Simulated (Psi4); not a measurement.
**U-wB97X-D/cc-pVQZ (density fitting, sweep point 5) run of SiClF2 (SMILES F[Si](F)Cl)**

Aim: the vertical electron affinity of SiClF2 at U-wB97X-D/cc-pVQZ (density fitting, sweep point 5), from 2 runs. 

The calculation is run with Psi4 1.11.

## 1. The system as given

The species is SiClF2 (4 atoms), meant as a doublet with charge 0. As SMILES, `F[Si](F)Cl`. The coordinates come from a PBE0-D4/def2-TZVP relaxation.

Bond lengths: F1–Si2 1.585 Å, Si2–F3 1.585 Å, Si2–Cl4 2.036 Å. Angles: F1–Si2–F3 107.0°, F1–Si2–Cl4 108.9°, F3–Si2–Cl4 108.9°.

## 2. A single-point energy at U-wB97X-D/cc-pVQZ (density fitting, sweep point 5)

calc.py

```python
import psi4

psi4.set_memory(1600000000)
psi4.set_num_threads(1)
psi4.core.set_output_file('psi4.out', False)

geom = psi4.geometry("""
0 2
F      1.308200     0.129000     0.798000
Si     0.221200    -0.316500    -0.265700
F     -0.871800    -1.157400     0.514900
Cl    -0.657600     1.344900    -1.047300
symmetry c1
""")

psi4.set_options({
    'basis': 'cc-pVQZ',
    'reference': 'uks',
    'puream': True,
    'scf_type': 'df',
    'dft_radial_points': 99,
    'dft_spherical_points': 590,
    'maxiter': 150,
})

result = psi4.energy("wb97x-d")
print(f'wb97x-d energy: {result:.10f} Eh')
```

Command:

```console
python calc.py
```

psi4.out, cut to the lines that bear on the results:

```text
[...]
  Running in c1 symmetry.
[...]
  Nuclear repulsion =  217.599299908054007
[...]
  Multiplicity = 2
[...]
  Nalpha       = 25
  Nbeta        = 24
[...]
    Number of basis functions: 228
[...]
   @DF-UKS iter   1:  -949.48377218673261   -4.40457e-01   2.55112e-03 DIIS/ADIIS
[...]
   @DF-UKS iter   8:  -949.58240569096324   -2.82098e-07   5.00111e-07 DIIS
[...]
   @S^2 Observed:                7.514846600E-01
[...]
    Orbital Energies [Eh]
    ---------------------
    Alpha Occupied:
       1A   -101.753847     2A    -66.415908     3A    -24.830322
       4A    -24.830301     5A     -9.614712     6A     -7.361238
       7A     -7.355245     8A     -7.354785     9A     -5.508096
      10A     -3.854972    11A     -3.853143    12A     -3.852991
      13A     -1.337623    14A     -1.318777    15A     -0.958956
      16A     -0.685148    17A     -0.617623    18A     -0.590992
      19A     -0.586466    20A     -0.555439    21A     -0.539754
      22A     -0.528731    23A     -0.452511    24A     -0.445134
      25A     -0.341949
    Alpha Virtual:
[...]
  @DF-UKS Final Energy:  -949.58240569096324
   => Energetics <=
    Nuclear Repulsion Energy =            217.5992999080540073
    One-Electron Energy =               -1748.8034873606820838
    Two-Electron Energy =                 632.4533260373348185
    DFT Exchange-Correlation Energy =     -50.8310315151220493
    Empirical Dispersion Energy =          -0.0005127605479341
    VV10 Nonlocal Energy =                  0.0000000000000000
    Total Energy =                       -949.5824056909632418
[...]
 Multipole Moments:
 ------------------------------------------------------------------------------------
     Multipole            Electronic (a.u.)      Nuclear  (a.u.)        Total (a.u.)
 ------------------------------------------------------------------------------------
 L = 1.  Multiply by 2.5417464519 to convert [e a0] to [Debye]
 Dipole X            :          0.1553442           -0.0394346            0.1159096
 Dipole Y            :         -0.3644411            0.2454116           -0.1190295
 Dipole Z            :          0.4581828           -0.8120431           -0.3538603
 Magnitude           :                                                    0.3909222
[...]
```

Standard output:

```text
wb97x-d energy: -949.5824056910 Eh
```

Wall time 21 s (1 thread of AMD EPYC 9R45 (Zen 5), shared host); peak memory 1.4 GiB.

## 3. The singlet anion, same level

run.py

```python
import psi4

psi4.set_memory(1600000000)
psi4.set_num_threads(1)
psi4.set_output_file('run.log', False)

mol = psi4.geometry("""
-1 1
F      1.308200     0.129000     0.798000
Si     0.221200    -0.316500    -0.265700
F     -0.871800    -1.157400     0.514900
Cl    -0.657600     1.344900    -1.047300
units angstrom
symmetry c1
""")

psi4.set_options(dict(basis='cc-pVQZ', reference='rks', puream=True, scf_type='df', dft_radial_points=99, dft_spherical_points=590))

energy_value = psi4.energy('wb97x-d')
print('E =', round(energy_value, 9))
for k, v in sorted(psi4.core.scalar_variables().items()):
    print(f'{k:45s} {v:18.10f}')
```

Command:

```console
python run.py
```

run.log, cut to the lines that bear on the results:

```text
[...]
  Running in c1 symmetry.
[...]
  Nuclear repulsion =  217.599299908054007
[...]
  Multiplicity = 1
[...]
  Nalpha       = 25
  Nbeta        = 25
[...]
    Number of basis functions: 228
[...]
   @DF-RKS iter   1:  -949.48987900776478   -4.46564e-01   2.89027e-03 DIIS/ADIIS
[...]
   @DF-RKS iter   8:  -949.63738785019291   -2.27457e-07   5.21864e-07 DIIS
[...]
    Orbital Energies [Eh]
    ---------------------
    Doubly Occupied:
       1A   -101.525689     2A    -66.118144     3A    -24.595805
       4A    -24.595783     5A     -9.388891     6A     -7.133178
       7A     -7.129847     8A     -7.129548     9A     -5.214670
      10A     -3.561040    11A     -3.560765    12A     -3.555807
      13A     -1.106110    14A     -1.088127    15A     -0.736115
      16A     -0.451194    17A     -0.388877    18A     -0.365133
      19A     -0.355082    20A     -0.329078    21A     -0.315483
      22A     -0.300798    23A     -0.236758    24A     -0.232850
      25A     -0.040658
[...]
  @DF-RKS Final Energy:  -949.63738785019291
   => Energetics <=
    Nuclear Repulsion Energy =            217.5992999080540073
    One-Electron Energy =               -1760.5478685098564711
    Two-Electron Energy =                 644.2890562212539862
    DFT Exchange-Correlation Energy =     -50.9773627090965320
    Empirical Dispersion Energy =          -0.0005127605479341
    VV10 Nonlocal Energy =                  0.0000000000000000
    Total Energy =                       -949.6373878501929084
[...]
 Multipole Moments:
 ------------------------------------------------------------------------------------
     Multipole            Electronic (a.u.)      Nuclear  (a.u.)        Total (a.u.)
 ------------------------------------------------------------------------------------
 L = 1.  Multiply by 2.5417464519 to convert [e a0] to [Debye]
 Dipole X            :         -0.4832198           -0.0394346           -0.5226544
 Dipole Y            :          0.5002875            0.2454116            0.7456991
 Dipole Z            :          1.4466969           -0.8120431            0.6346538
 Magnitude           :                                                    1.1099641
[...]
```

Standard output:

```text
E = -949.63738785
CURRENT ENERGY                                   -949.6373878502
CURRENT REFERENCE ENERGY                         -949.6373878502
DD SOLVATION ENERGY                                 0.0000000000
DFT FUNCTIONAL TOTAL ENERGY                      -949.6368750896
DFT TOTAL ENERGY                                 -949.6373878502
DFT VV10 ENERGY                                     0.0000000000
DFT XC ENERGY                                     -50.9773627091
DISPERSION CORRECTION ENERGY                       -0.0005127605
GRID ELECTRONS ALPHA                               24.9999985719
GRID ELECTRONS BETA                                24.9999985719
GRID ELECTRONS TOTAL                               49.9999971437
NUCLEAR REPULSION ENERGY                          217.5992999081
ONE-ELECTRON ENERGY                             -1760.5478685099
PCM POLARIZATION ENERGY                             0.0000000000
PE ENERGY                                           0.0000000000
SCF ITERATION ENERGY                             -949.6373878502
SCF ITERATIONS                                      8.0000000000
SCF TOTAL ENERGY                                 -949.6373878502
TWO-ELECTRON ENERGY                               644.2890562213
WB97X-D DISPERSION CORRECTION ENERGY               -0.0005127605
XC GRID RADIAL POINTS                              99.0000000000
XC GRID SPHERICAL POINTS                          590.0000000000
XC GRID TOTAL POINTS                           224620.0000000000
```

Run time: 14 s. Hardware: 1 thread of AMD EPYC 9R45 (Zen 5), shared host; peak memory 1.4 GiB.

## 4. What came out

At U-wB97X-D/cc-pVQZ (density fitting, sweep point 5):

| quantity | value |
| --- | --- |
| doublet SiClF2: total energy | -949.58241 Eh |
| doublet SiClF2: dipole moment | 0.99 D |
| doublet SiClF2: HOMO energy (highest over α and β) | -9.30 eV |
| doublet SiClF2: LUMO energy (lowest over α and β) | -2.15 eV |
| doublet SiClF2: dispersion energy | -1.35 kJ/mol |
| doublet SiClF2: ⟨S²⟩ | 0.751 |
| singlet anion: total energy | -949.63739 Eh |
| singlet anion: HOMO energy | -1.11 eV |
| singlet anion: LUMO energy | 7.54 eV |
| singlet anion: HOMO–LUMO gap (to an unbound level, set by the basis) | 8.65 eV |
| singlet anion: dispersion energy | -1.35 kJ/mol |
| vertical electron affinity (to the singlet anion) | 1.496 eV |

**Reading.** At fixed nuclei the extra electron is bound by 1.50 eV (144 kJ/mol). 
